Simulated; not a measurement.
# C: a trial structure relaxed, part 2 of 4

Where does C go from the start given, bcc type (Im-3m, No. 229)?

DFT PBE, scalar-relativistic, plane waves, PAW. Earlier steps stand in the parts before.

## (3) A loose first relaxation


input.yaml

```yaml
crystal:
  lattice:
    - [-1.4422620478, 1.4422620478, 1.4422620478]
    - [1.4422620478, -1.4422620478, 1.4422620478]
    - [1.4422620478, 1.4422620478, -1.4422620478]
  atoms:
    - { symbol: C, position: [0.0, 0.0, 0.0] }
basis:
  ecutwfc: 420
kpoints:
  mp_grid: { grid: [8, 8, 8] }
hamiltonian:
  xc: pbe
scf:
  occupations: { method: gaussian, width: 0.1 }
  lower_state_search: "off"
output:
  forces: true
  stress: true
  eigenvalues: true
relax:
  adjacent_minimum: "off"
  f_tol: 0.04
  max_steps: 70
  cell: { stress_tol: 0.4 }
```

The program printed:

```text
Warning: RAYON_NUM_THREADS=1 ignored (pool sized by the plan → 1); use --threads N
Engine: dft, x86_64-unknown-linux-gnu
Pseudopotentials: kind: paw
Pseudopotential: C, paw, valence charge 4, recommended cutoff 420 eV (normal), C.paw
Functional definition: PBE
  parameter kappa = 0.804
  parameter beta = 0.06672455060314922
  exchange = pbe_x(kappa = kappa, mu = beta*pi^2/3)
  correlation = pbe_c(beta = beta)
Crystal: 1 atoms, lattice volume = 12.000 Å³
Basis set: ecut = 420 eV, 225 PW (Γ), exchange–correlation on 36×36×36 points (8 copies of the dense FFT grid, shifted against one another)
Bands: 6, of which v1, the nominal top of the filled ones, is band 2 counted from 1 (1 counted from 0)
Symmetry: 48 space group operations
Space group: Im-3m (ITA 229), of the structure as read, at distance tolerance 2.3e-5 Å
k-points: 29 of 512
Non-local potential: C, projectors of the file, l = 0: 2, l = 1: 2, l = 2: 1
PAW form: soft (Blöchl's): semilocal exchange-correlation on the pseudo side does not see the compensation charge
PAW one-centre angular grid: C, 110 points (default); XC on 64 Gauss nodes
Initial density: superposition of atomic densities (neutral atoms: chi_scale 0, normalization atom), corrected by the library's trained network
Initial wavefunctions: pseudopotential atomic-orbital guess
Functional: x = pbe(κ = 0.804, μ = 0.2195149727645171), c = pbe(β = 0.06672455060314922)
SCF iter   1: F=—  HF=-245.755417 eV  |F-HF|=—  |Δ(HF+E_count)|=         —  Δρ=2.09e-3  dr2=3.51e-4  ethr=1.77e-3  ⟨swp⟩=4.8  Hψ=1291  notcnv=0
preconditioner: auto → none  [insulator: Δε(μ)=0.347 eV  Ē_g=15.598 eV  σ=0.100 eV  W_gap=0.59  n_scr=0 (ndim 8)  ℏωp=21.4 eV  f_vac=0.000  D(μ)=0.27/eV (n_scr^D=0)  ε∞_Penn≈2.9]
SCF iter   2: F=—  HF=-245.755391 eV  |F-HF|=—  |Δ(HF+E_count)|=   2.57e-5  Δρ=6.57e-4  dr2=1.71e-5  ethr=8.77e-6  ⟨swp⟩=1.3  Hψ=417  notcnv=0
SCF iter   3: F=—  HF=-245.755425 eV  |F-HF|=—  |Δ(HF+E_count)|=   3.40e-5  Δρ=2.81e-4  dr2=3.11e-6  ethr=4.28e-7  ⟨swp⟩=2.0  Hψ=221  notcnv=0
iter 4 did not close the SCF: its close was put off for the readings that it lacked (scf_convergence_deferred on its scf_iter line)
SCF iter   4: F=-245.755432 eV  HF=-245.755432 eV  |F-HF|=1.29e-9  |Δ(HF+E_count)|=   6.76e-6  Δρ=4.46e-6  dr2=1.30e-9  ethr=7.78e-8  ⟨swp⟩=2.1  Hψ=226  notcnv=0
iter 5 did not close the SCF: its close was put off for the readings that it lacked (scf_convergence_deferred on its scf_iter line)
SCF iter   5: F=-245.755432 eV  HF=-245.755432 eV  |F-HF|=2.46e-11  |Δ(HF+E_count)|=   1.64e-9  Δρ=5.44e-7  dr2=2.09e-11  ethr=3.25e-11  ⟨swp⟩=2.0  Hψ=225  notcnv=0
SCF iter   6: F=-245.755432 eV  HF=-245.755432 eV  |F-HF|=1.71e-13  |Δ(HF+E_count)|=  2.85e-11  Δρ=3.55e-8  dr2=1.15e-13  ethr=1.00e-12  ⟨swp⟩=1.5  Hψ=560  notcnv=0
SCF 1 converged in 6 iterations: F = -245.755432 eV  dr2 = 1.15e-13
relax step   1: F+E_penalty+E_count = -245.75543198 eV  Δ(F+E_penalty+E_count) = +0.000e0 eV  max|allowed force component| = 0.000e0 eV/Å  Δτ_max = 0.0000 Å  P = -30.136 GPa  Ω = 12.000 Å³  (6 SCF iters, accepted)
Crystal: 1 atoms, lattice volume = 10.329 Å³
Basis set: ecut = 420 eV, 201 PW (Γ), exchange–correlation on 36×36×36 points (8 copies of the dense FFT grid, shifted against one another)
Initial density: handed on by an earlier stage of this run
Initial wavefunctions: those handed on with the density
iter 1 solved again at ethr=1.15e-5 eV; its pass at ethr=3.10e-3 eV (dr2=4.60e-4 eV) is discarded
SCF iter   1: F=—  HF=-246.067597 eV  |F-HF|=—  |Δ(HF+E_count)|=         —  Δρ=2.73e-3  dr2=4.83e-4  ethr=1.15e-5  ⟨swp⟩=1.0  Hψ=1724  notcnv=0
preconditioner: auto → none  [insulator: Δε(μ)=0.330 eV  Ē_g=16.867 eV  σ=0.100 eV  W_gap=0.87  n_scr=0 (ndim 8)  ℏωp=23.1 eV  f_vac=0.000  D(μ)=0.11/eV (n_scr^D=0)  ε∞_Penn≈2.9]
SCF iter   2: F=—  HF=-246.067763 eV  |F-HF|=—  |Δ(HF+E_count)|=   1.66e-4  Δρ=1.25e-3  dr2=8.67e-5  ethr=1.15e-5  ⟨swp⟩=1.7  Hψ=212  notcnv=0
SCF iter   3: F=—  HF=-246.067856 eV  |F-HF|=—  |Δ(HF+E_count)|=   9.31e-5  Δρ=1.67e-4  dr2=1.14e-6  ethr=2.17e-6  ⟨swp⟩=2.0  Hψ=232  notcnv=0
SCF iter   4: F=-246.067858 eV  HF=-246.067858 eV  |F-HF|=1.91e-9  |Δ(HF+E_count)|=   1.90e-6  Δρ=3.48e-6  dr2=4.57e-10  ethr=2.50e-9  ⟨swp⟩=5.0  Hψ=920  notcnv=0
SCF 2 converged in 4 iterations: F = -246.067858 eV  dr2 = 4.57e-10
relax step   2: F+E_penalty+E_count = -246.06785807 eV  Δ(F+E_penalty+E_count) = -3.124e-1 eV  max|allowed force component| = 0.000e0 eV/Å  Δτ_max = 0.0000 Å  P = -28.721 GPa  Ω = 10.329 Å³  energy of the carried Pulay correction = +2.808e-3 eV  (4 SCF iters, dr2 threshold 1.00e-7 eV, accepted)
Crystal: 1 atoms, lattice volume = 8.821 Å³
Basis set: ecut = 420 eV, 177 PW (Γ), exchange–correlation on 36×36×36 points (8 copies of the dense FFT grid, shifted against one another)
iter 1 solved again at ethr=1.34e-5 eV; its pass at ethr=3.10e-3 eV (dr2=5.37e-4 eV) is discarded
SCF iter   1: F=—  HF=-246.321416 eV  |F-HF|=—  |Δ(HF+E_count)|=         —  Δρ=3.53e-3  dr2=5.60e-4  ethr=1.34e-5  ⟨swp⟩=1.0  Hψ=1747  notcnv=0
preconditioner: auto → none  [metal: Δε(μ)=0.026 eV  Ē_g=18.382 eV  σ=0.100 eV  W_gap=0.15  n_scr=0 (ndim 8)  ℏωp=25.0 eV  f_vac=0.000  D(μ)=1.27/eV (n_scr^D=18)]
SCF iter   2: F=—  HF=-246.321714 eV  |F-HF|=—  |Δ(HF+E_count)|=   2.98e-4  Δρ=1.67e-3  dr2=1.08e-4  ethr=1.34e-5  ⟨swp⟩=1.1  Hψ=180  notcnv=0
SCF iter   3: F=—  HF=-246.321852 eV  |F-HF|=—  |Δ(HF+E_count)|=   1.38e-4  Δρ=1.75e-4  dr2=9.38e-7  ethr=2.69e-6  ⟨swp⟩=2.0  Hψ=234  notcnv=0
SCF iter   4: F=—  HF=-246.321853 eV  |F-HF|=—  |Δ(HF+E_count)|=   1.36e-6  Δρ=4.77e-6  dr2=6.96e-10  ethr=2.50e-9  ⟨swp⟩=5.0  Hψ=924  notcnv=0
SCF iter   5: F=-246.321853 eV  HF=-246.321853 eV  |F-HF|=1.93e-11  |Δ(HF+E_count)|=   2.60e-9  Δρ=5.56e-7  dr2=1.04e-11  ethr=1.74e-11  ⟨swp⟩=1.2  Hψ=496  notcnv=0
SCF 3 converged in 5 iterations: F = -246.321853 eV  dr2 = 1.04e-11
relax step   3: F+E_penalty+E_count = -246.32185316 eV  Δ(F+E_penalty+E_count) = -2.540e-1 eV  max|allowed force component| = 0.000e0 eV/Å  Δτ_max = 0.0000 Å  P = -25.286 GPa  Ω = 8.821 Å³  energy of the carried Pulay correction = +5.732e-3 eV  (5 SCF iters, dr2 threshold 1.00e-7 eV, accepted)
Crystal: 1 atoms, lattice volume = 7.468 Å³
Basis set: ecut = 420 eV, 141 PW (Γ), exchange–correlation on 36×36×36 points (8 copies of the dense FFT grid, shifted against one another)
iter 1 solved again at ethr=2.79e-5 eV; its pass at ethr=3.10e-3 eV (dr2=1.12e-3 eV) is discarded
SCF iter   1: F=—  HF=-246.514436 eV  |F-HF|=—  |Δ(HF+E_count)|=         —  Δρ=5.70e-3  dr2=1.15e-3  ethr=2.79e-5  ⟨swp⟩=1.0  Hψ=1777  notcnv=0
preconditioner: auto → none  [insulator: Δε(μ)=0.131 eV  Ē_g=20.224 eV  σ=0.100 eV  W_gap=0.60  n_scr=0 (ndim 8)  ℏωp=27.2 eV  f_vac=0.000  D(μ)=1.36/eV (n_scr^D=18)  ε∞_Penn≈2.8]
SCF iter   2: F=—  HF=-246.514920 eV  |F-HF|=—  |Δ(HF+E_count)|=   4.84e-4  Δρ=2.67e-3  dr2=2.21e-4  ethr=2.79e-5  ⟨swp⟩=1.0  Hψ=174  notcnv=0
SCF iter   3: F=—  HF=-246.515151 eV  |F-HF|=—  |Δ(HF+E_count)|=   2.31e-4  Δρ=2.46e-4  dr2=1.42e-6  ethr=5.52e-6  ⟨swp⟩=2.0  Hψ=234  notcnv=0
SCF iter   4: F=—  HF=-246.515152 eV  |F-HF|=—  |Δ(HF+E_count)|=   8.05e-7  Δρ=6.61e-6  dr2=1.09e-9  ethr=2.50e-9  ⟨swp⟩=5.1  Hψ=927  notcnv=0
SCF iter   5: F=-246.515152 eV  HF=-246.515152 eV  |F-HF|=2.48e-11  |Δ(HF+E_count)|=   2.35e-9  Δρ=6.82e-7  dr2=1.14e-11  ethr=2.72e-11  ⟨swp⟩=1.1  Hψ=497  notcnv=0
SCF 4 converged in 5 iterations: F = -246.515152 eV  dr2 = 1.14e-11
relax step   4: F+E_penalty+E_count = -246.51515159 eV  Δ(F+E_penalty+E_count) = -1.933e-1 eV  max|allowed force component| = 0.000e0 eV/Å  Δτ_max = 0.0000 Å  P = -16.434 GPa  Ω = 7.468 Å³  energy of the carried Pulay correction = +8.742e-3 eV  (5 SCF iters, dr2 threshold 1.00e-7 eV, accepted)
Crystal: 1 atoms, lattice volume = 6.260 Å³
Basis set: ecut = 420 eV, 135 PW (Γ), exchange–correlation on 36×36×36 points (8 copies of the dense FFT grid, shifted against one another)
iter 1 solved again at ethr=6.29e-5 eV; its pass at ethr=3.10e-3 eV (dr2=2.52e-3 eV) is discarded
SCF iter   1: F=—  HF=-246.569314 eV  |F-HF|=—  |Δ(HF+E_count)|=         —  Δρ=9.11e-3  dr2=2.57e-3  ethr=6.29e-5  ⟨swp⟩=1.0  Hψ=1784  notcnv=0
preconditioner: auto → none  [insulator: Δε(μ)=0.218 eV  Ē_g=22.505 eV  σ=0.100 eV  W_gap=0.77  n_scr=0 (ndim 8)  ℏωp=29.7 eV  f_vac=0.000  D(μ)=0.86/eV (n_scr^D=12)  ε∞_Penn≈2.7]
SCF iter   2: F=—  HF=-246.569749 eV  |F-HF|=—  |Δ(HF+E_count)|=   4.34e-4  Δρ=4.04e-3  dr2=4.56e-4  ethr=6.29e-5  ⟨swp⟩=1.0  Hψ=174  notcnv=0
SCF iter   3: F=—  HF=-246.570030 eV  |F-HF|=—  |Δ(HF+E_count)|=   2.81e-4  Δρ=3.52e-4  dr2=2.24e-6  ethr=1.14e-5  ⟨swp⟩=2.0  Hψ=232  notcnv=0
SCF iter   4: F=—  HF=-246.570033 eV  |F-HF|=—  |Δ(HF+E_count)|=   2.98e-6  Δρ=1.21e-5  dr2=4.35e-9  ethr=2.50e-9  ⟨swp⟩=5.8  Hψ=964  notcnv=0
SCF iter   5: F=-246.570033 eV  HF=-246.570033 eV  |F-HF|=2.35e-11  |Δ(HF+E_count)|=  4.93e-10  Δρ=7.52e-7  dr2=9.70e-12  ethr=1.09e-10  ⟨swp⟩=1.1  Hψ=494  notcnv=0
SCF 5 converged in 5 iterations: F = -246.570033 eV  dr2 = 9.70e-12
relax step   5: F+E_penalty+E_count = -246.57003269 eV  Δ(F+E_penalty+E_count) = -5.488e-2 eV  max|allowed force component| = 0.000e0 eV/Å  Δτ_max = 0.0000 Å  P = +8.079 GPa  Ω = 6.260 Å³  energy of the carried Pulay correction = +1.179e-2 eV  (5 SCF iters, dr2 threshold 1.00e-7 eV, accepted)
Crystal: 1 atoms, lattice volume = 6.528 Å³
iter 1 solved again at ethr=6.43e-6 eV; its pass at ethr=3.10e-3 eV (dr2=2.57e-4 eV) is discarded
SCF iter   1: F=—  HF=-246.574930 eV  |F-HF|=—  |Δ(HF+E_count)|=         —  Δρ=2.60e-3  dr2=2.53e-4  ethr=6.43e-6  ⟨swp⟩=1.0  Hψ=1654  notcnv=0
preconditioner: auto → none  [insulator: Δε(μ)=0.142 eV  Ē_g=21.933 eV  σ=0.100 eV  W_gap=0.64  n_scr=0 (ndim 8)  ℏωp=29.1 eV  f_vac=0.000  D(μ)=1.28/eV (n_scr^D=18)  ε∞_Penn≈2.8]
SCF iter   2: F=—  HF=-246.574925 eV  |F-HF|=—  |Δ(HF+E_count)|=   4.96e-6  Δρ=1.10e-3  dr2=4.23e-5  ethr=6.33e-6  ⟨swp⟩=1.0  Hψ=177  notcnv=0
SCF iter   3: F=—  HF=-246.574935 eV  |F-HF|=—  |Δ(HF+E_count)|=   1.03e-5  Δρ=1.03e-4  dr2=2.14e-7  ethr=1.06e-6  ⟨swp⟩=2.0  Hψ=232  notcnv=0
SCF iter   4: F=-246.574935 eV  HF=-246.574935 eV  |F-HF|=4.89e-12  |Δ(HF+E_count)|=   2.97e-7  Δρ=1.63e-6  dr2=8.78e-11  ethr=2.50e-9  ⟨swp⟩=4.1  Hψ=878  notcnv=0
SCF 6 converged in 4 iterations: F = -246.574935 eV  dr2 = 8.78e-11
relax step   6: F+E_penalty+E_count = -246.57493519 eV  Δ(F+E_penalty+E_count) = -4.902e-3 eV  max|allowed force component| = 0.000e0 eV/Å  Δτ_max = 0.0000 Å  P = -0.885 GPa  Ω = 6.528 Å³  energy of the carried Pulay correction = +1.108e-2 eV  (4 SCF iters, dr2 threshold 1.00e-7 eV, accepted)
Crystal: 1 atoms, lattice volume = 6.497 Å³
iter 1 solved again at ethr=6.87e-8 eV; its pass at ethr=3.10e-3 eV (dr2=2.75e-6 eV) is discarded
SCF iter   1: F=—  HF=-246.575101 eV  |F-HF|=—  |Δ(HF+E_count)|=         —  Δρ=2.76e-4  dr2=2.74e-6  ethr=6.87e-8  ⟨swp⟩=1.2  Hψ=1552  notcnv=0
preconditioner: auto → none  [insulator: Δε(μ)=0.149 eV  Ē_g=21.995 eV  σ=0.100 eV  W_gap=0.66  n_scr=0 (ndim 8)  ℏωp=29.1 eV  f_vac=0.000  D(μ)=1.22/eV (n_scr^D=18)  ε∞_Penn≈2.8]
SCF iter   2: F=—  HF=-246.575101 eV  |F-HF|=—  |Δ(HF+E_count)|=   4.17e-8  Δρ=1.18e-4  dr2=4.66e-7  ethr=6.85e-8  ⟨swp⟩=1.0  Hψ=177  notcnv=0
SCF iter   3: F=-246.575101 eV  HF=-246.575101 eV  |F-HF|=3.26e-9  |Δ(HF+E_count)|=   1.70e-7  Δρ=1.11e-5  dr2=2.45e-9  ethr=2.50e-9  ⟨swp⟩=4.8  Hψ=925  notcnv=0
SCF 7 converged in 3 iterations: F = -246.575101 eV  dr2 = 2.45e-9
relax step   7: F+E_penalty+E_count = -246.57510085 eV  Δ(F+E_penalty+E_count) = -1.657e-4 eV  max|allowed force component| = 0.000e0 eV/Å  Δτ_max = 0.0000 Å  P = -0.003 GPa  Ω = 6.497 Å³  energy of the carried Pulay correction = +1.116e-2 eV  (3 SCF iters, dr2 threshold 1.00e-7 eV, accepted)
Basis set: ecut = 420 eV, 135 PW (Γ), exchange–correlation on 30×30×30 points (8 copies of the dense FFT grid, shifted against one another)
Initial wavefunctions: pseudopotential atomic-orbital guess (no wavefunctions were taken with the density)
iter 1 solved again at ethr=1.36e-7 eV; its pass at ethr=3.10e-3 eV (dr2=5.43e-6 eV) is discarded
SCF iter   1: F=—  HF=-246.572934 eV  |F-HF|=—  |Δ(HF+E_count)|=         —  Δρ=5.47e-4  dr2=2.60e-6  ethr=1.36e-7  ⟨swp⟩=2.0  Hψ=1808  notcnv=0
preconditioner: auto → none  [insulator: Δε(μ)=0.149 eV  Ē_g=21.999 eV  σ=0.100 eV  W_gap=0.66  n_scr=0 (ndim 8)  ℏωp=29.1 eV  f_vac=0.000  D(μ)=1.22/eV (n_scr^D=18)  ε∞_Penn≈2.8]
SCF iter   2: F=—  HF=-246.572939 eV  |F-HF|=—  |Δ(HF+E_count)|=   5.56e-6  Δρ=2.73e-4  dr2=5.73e-7  ethr=6.50e-8  ⟨swp⟩=2.0  Hψ=232  notcnv=0
SCF iter   3: F=—  HF=-246.572943 eV  |F-HF|=—  |Δ(HF+E_count)|=   3.82e-6  Δρ=2.02e-5  dr2=4.43e-9  ethr=1.43e-8  ⟨swp⟩=2.0  Hψ=233  notcnv=0
SCF iter   4: F=-246.572943 eV  HF=-246.572943 eV  |F-HF|=6.96e-12  |Δ(HF+E_count)|=   1.21e-8  Δρ=4.78e-7  dr2=2.68e-12  ethr=1.60e-11  ⟨swp⟩=4.0  Hψ=438  notcnv=0
SCF 8 converged in 4 iterations: F = -246.572943 eV  dr2 = 2.68e-12
relax step   8: F+E_penalty+E_count = -246.57294312 eV  Δ(F+E_penalty+E_count) = +2.158e-3 eV  max|allowed force component| = 0.000e0 eV/Å  Δτ_max = 0.0000 Å  P = -0.409 GPa  Ω = 6.497 Å³  stress off target by 4.09e-1 GPa  SCF on the basis re-selected at this cell (its energy is not comparable with the rows above)  (4 SCF iters)
basis re-selected at this cell: Δ(F+E_penalty+E_count) = +2.158e-3 eV, ΔP = -0.406 GPa vs the last step (what re-selecting the basis moved, of the pressure what is left beyond the Pulay correction that the steps carried, after the strain that the cell walked since its last selection, with what the two solves' SCF thresholds leave and, on support functions, any second-order correction that the steps lacked; it is no measure of the basis error at this ecutwfc). The dense FFT grid was sized anew with the basis: this SCF ran on 15×15×15 points, the steps before it on 18×18×18, so part of this shift can come from that change (see relax.cell in the input reference). This SCF's stress stands 4.09e-1 GPa from its target on what of the cell is left free (relax.cell.stress_tol is 4.00e-1 GPa) and its largest allowed force component is 0.00e0 eV/Å (relax.f_tol is 4.00e-2 eV/Å): not within both, so this SCF does not close the relaxation
Crystal: 1 atoms, lattice volume = 6.483 Å³
iter 1 solved again at ethr=1.53e-8 eV; its pass at ethr=3.10e-3 eV (dr2=6.11e-7 eV) is discarded
SCF iter   1: F=—  HF=-246.573006 eV  |F-HF|=—  |Δ(HF+E_count)|=         —  Δρ=1.31e-4  dr2=5.99e-7  ethr=1.53e-8  ⟨swp⟩=1.1  Hψ=1531  notcnv=0
preconditioner: auto → none  [insulator: Δε(μ)=0.153 eV  Ē_g=22.027 eV  σ=0.100 eV  W_gap=0.67  n_scr=0 (ndim 8)  ℏωp=29.2 eV  f_vac=0.000  D(μ)=1.19/eV (n_scr^D=18)  ε∞_Penn≈2.8]
SCF iter   2: F=—  HF=-246.573006 eV  |F-HF|=—  |Δ(HF+E_count)|=   2.73e-7  Δρ=5.57e-5  dr2=1.00e-7  ethr=2.50e-9  ⟨swp⟩=2.4  Hψ=513  notcnv=0
SCF iter   3: F=-246.573006 eV  HF=-246.573006 eV  |F-HF|=7.86e-10  |Δ(HF+E_count)|=   3.61e-8  Δρ=5.30e-6  dr2=5.35e-10  ethr=2.50e-9  ⟨swp⟩=3.0  Hψ=380  notcnv=0
SCF 9 converged in 3 iterations: F = -246.573006 eV  dr2 = 5.35e-10
relax step   9: F+E_penalty+E_count = -246.57300626 eV  Δ(F+E_penalty+E_count) = -6.314e-5 eV  max|allowed force component| = 0.000e0 eV/Å  Δτ_max = 0.0000 Å  P = +0.008 GPa  Ω = 6.483 Å³  energy of the carried Pulay correction = +4.584e-5 eV  (3 SCF iters, dr2 threshold 1.00e-7 eV, accepted)
iter 1 solved again at ethr=1.36e-7 eV; its pass at ethr=3.10e-3 eV (dr2=5.42e-6 eV) is discarded
SCF iter   1: F=—  HF=-246.573006 eV  |F-HF|=—  |Δ(HF+E_count)|=         —  Δρ=5.35e-6  dr2=5.48e-10  ethr=1.36e-7  ⟨swp⟩=2.0  Hψ=1810  notcnv=0
eigensolver tolerance schedule: the retry pair's looser diagonalisation over-reported the residual by 9900.46 of it (diagonalisation noise at 0.76 of the residual, at the tolerance the schedule requests for it); recorded, not acted on — ethr = c·dr2/N_el stays at c = 1.0e-1
SCF iter   2: F=—  HF=-246.573006 eV  |F-HF|=—  |Δ(HF+E_count)|=   1.06e-8  Δρ=2.72e-6  dr2=1.39e-10  ethr=1.37e-11  ⟨swp⟩=4.2  Hψ=650  notcnv=0
SCF iter   3: F=-246.573006 eV  HF=-246.573006 eV  |F-HF|=8.53e-14  |Δ(HF+E_count)|=  2.21e-10  Δρ=1.08e-7  dr2=2.77e-13  ethr=3.48e-12  ⟨swp⟩=1.2  Hψ=494  notcnv=0
SCF 10 converged in 3 iterations: F = -246.573006 eV  dr2 = 2.77e-13
relax step  10: F+E_penalty+E_count = -246.57300626 eV  Δ(F+E_penalty+E_count) = -2.333e-11 eV  max|allowed force component| = 0.000e0 eV/Å  Δτ_max = 0.0000 Å  P = -0.009 GPa  Ω = 6.483 Å³  stress off target by 8.88e-3 GPa  SCF on the basis re-selected at this cell (its energy is not comparable with the rows above)  (3 SCF iters)
basis re-selected at this cell: Δ(F+E_penalty+E_count) = -2.333e-11 eV, ΔP = -0.017 GPa vs the last step (what re-selecting the basis moved, of the pressure what is left beyond the Pulay correction that the steps carried, after the strain that the cell walked since its last selection, with what the two solves' SCF thresholds leave and, on support functions, any second-order correction that the steps lacked; it is no measure of the basis error at this ecutwfc). This SCF's stress stands 8.88e-3 GPa from its target on what of the cell is left free (relax.cell.stress_tol is 4.00e-1 GPa) and its largest allowed force component is 0.00e0 eV/Å (relax.f_tol is 4.00e-2 eV/Å): within both
SCF converged after 3 iterations
Free energy (F): -246.573006 eV
Harris-Foulkes:  -246.573006 eV  (|F-HF|=8.53e-14)
Internal energy: -246.567034 eV  (E = F + TS)
E sigma→0 (E₀):  -246.570020 eV
Entropy (-TS):   -0.005972 eV (-5.972 meV/atom)
Fermi energy:    12.174888 eV
--- Per-component energies (eV) ---
  E_band       = 18.404090
  E_kinetic    = 80.321588
  E_local      = -36.956292  (includes V_loc(G=0)·N_el)
  E_nonlocal   = 28.037206
  E_hartree    = 4.594221
  E_xc         = -46.647998
  E_vxc        = -57.753781  (∫ρ·V_xc dr)
  E_paw        = -97.470212  (= ΣΔE_a)
  E_vpaw       = -4.433077  (= ΣTr[D̂ρ^β])
  E_aug_tail   = 0.000003  (compensation charges beyond the density's cutoff)
  E_ewald      = -178.445551
  E_smearing   = -0.005972  (= −TS)
  E_closure    = -0.000000  (closes the sum)
  Σ components = -246.573006   (vs F -246.573006, Δ=0.00e0)
--- Forces (eV/Å), atoms counted from 1 ---
  atom   1  C      0.00000000    -0.00000000     0.00000000
  max |Σ_I F_I| component: 6.68e-33 eV/Å
--- Stress (GPa, compression-positive) ---
       -0.008878      -0.000000       0.000000
       -0.000000      -0.008878       0.000000
       -0.000000       0.000000      -0.008878
  P = ⅓ Tr σ = -0.0089 GPa (-0.089 kbar)
--- Band table (eV; the first three rows and the last of 29) ---
  k-point 0: bands = ["-7.9671", "21.3932", "21.3932", "21.3932", "45.7210", "45.7210"]
  k-point 1: bands = ["-7.2540", "19.6574", "20.4689", "21.1909", "41.2208", "42.2767"]
  k-point 2: bands = ["-5.1252", "14.9454", "18.6307", "20.6825", "36.6573", "38.3774"]
  k-point 28: bands = ["10.4225", "10.4225", "10.4225", "12.9770", "24.0677", "24.0677"]
--- Relaxed structure (8 steps of the walk, 8 accepted, 2 SCFs on fresh bases) ---
  F+E_penalty+E_count = -246.57300626 eV   max|allowed force component| = 0.000e0 eV/Å   (the final SCF, on the basis selected at the relaxed cell)
  cell:  # Å, volume = 6.4835 Å³
    - [-1.1746702863361864, 1.1746702863361864, 1.1746702863361864]
    - [1.1746702863361864, -1.1746702863361864, 1.1746702863361864]
    - [1.1746702863361864, 1.1746702863361864, -1.1746702863361864]
  atoms:
    - { symbol: C, position: [0.0, 0.0, 0.0] }
```

Wall time 2.6 s (1 thread of an x86-64 CPU, shared host); peak memory 0.31 GiB.

Step by step:

| step | energy from step 1 (eV/cell) | largest force component (eV/Å) | pressure (GPa) | volume (Å³) |
| --- | --- | --- | --- | --- |
| 1 | 0.0000 | 0.0000 | -30.14 | 12.00 |
| 2 | -0.3124 | 0.0000 | -28.72 | 10.33 |
| 3 | -0.5664 | 0.0000 | -25.29 | 8.82 |
| 4 | -0.7597 | 0.0000 | -16.43 | 7.47 |
| 5 | -0.8146 | 0.0000 | 8.08 | 6.26 |
| 6 | -0.8195 | 0.0000 | -0.88 | 6.53 |
| 7 | -0.8197 | 0.0000 | 0.00 | 6.50 |
| 8 | -0.8175 | 0.0000 | -0.41 | 6.50 |
| 9 | -0.8176 | 0.0000 | 0.01 | 6.48 |
| 10 | -0.8176 | 0.0000 | -0.01 | 6.48 |

Step 1 is the start. Steps 8, 10 each repeat the geometry before them on a plane-wave basis chosen anew, so the energy can jump there without any move.

Lengths and angles in the start's conventional setting:

|  | before | after | change |
| --- | --- | --- | --- |
| a (Å) | 2.885 | 2.349 | -18.6 % |
| b (Å) | 2.885 | 2.349 | -18.6 % |
| c (Å) | 2.885 | 2.349 | -18.6 % |
| volume (Å³/atom) | 12.00 | 6.48 | -46.0 % |
| shortest distance (Å) | 2.498 | 2.035 | -18.6 % |
| space group (0.01 Å) | Im-3m | Im-3m | same |

Forces and stress were held to the start's 48 operations: a distortion of lower symmetry was not tested.

[end of part 2 of 4]
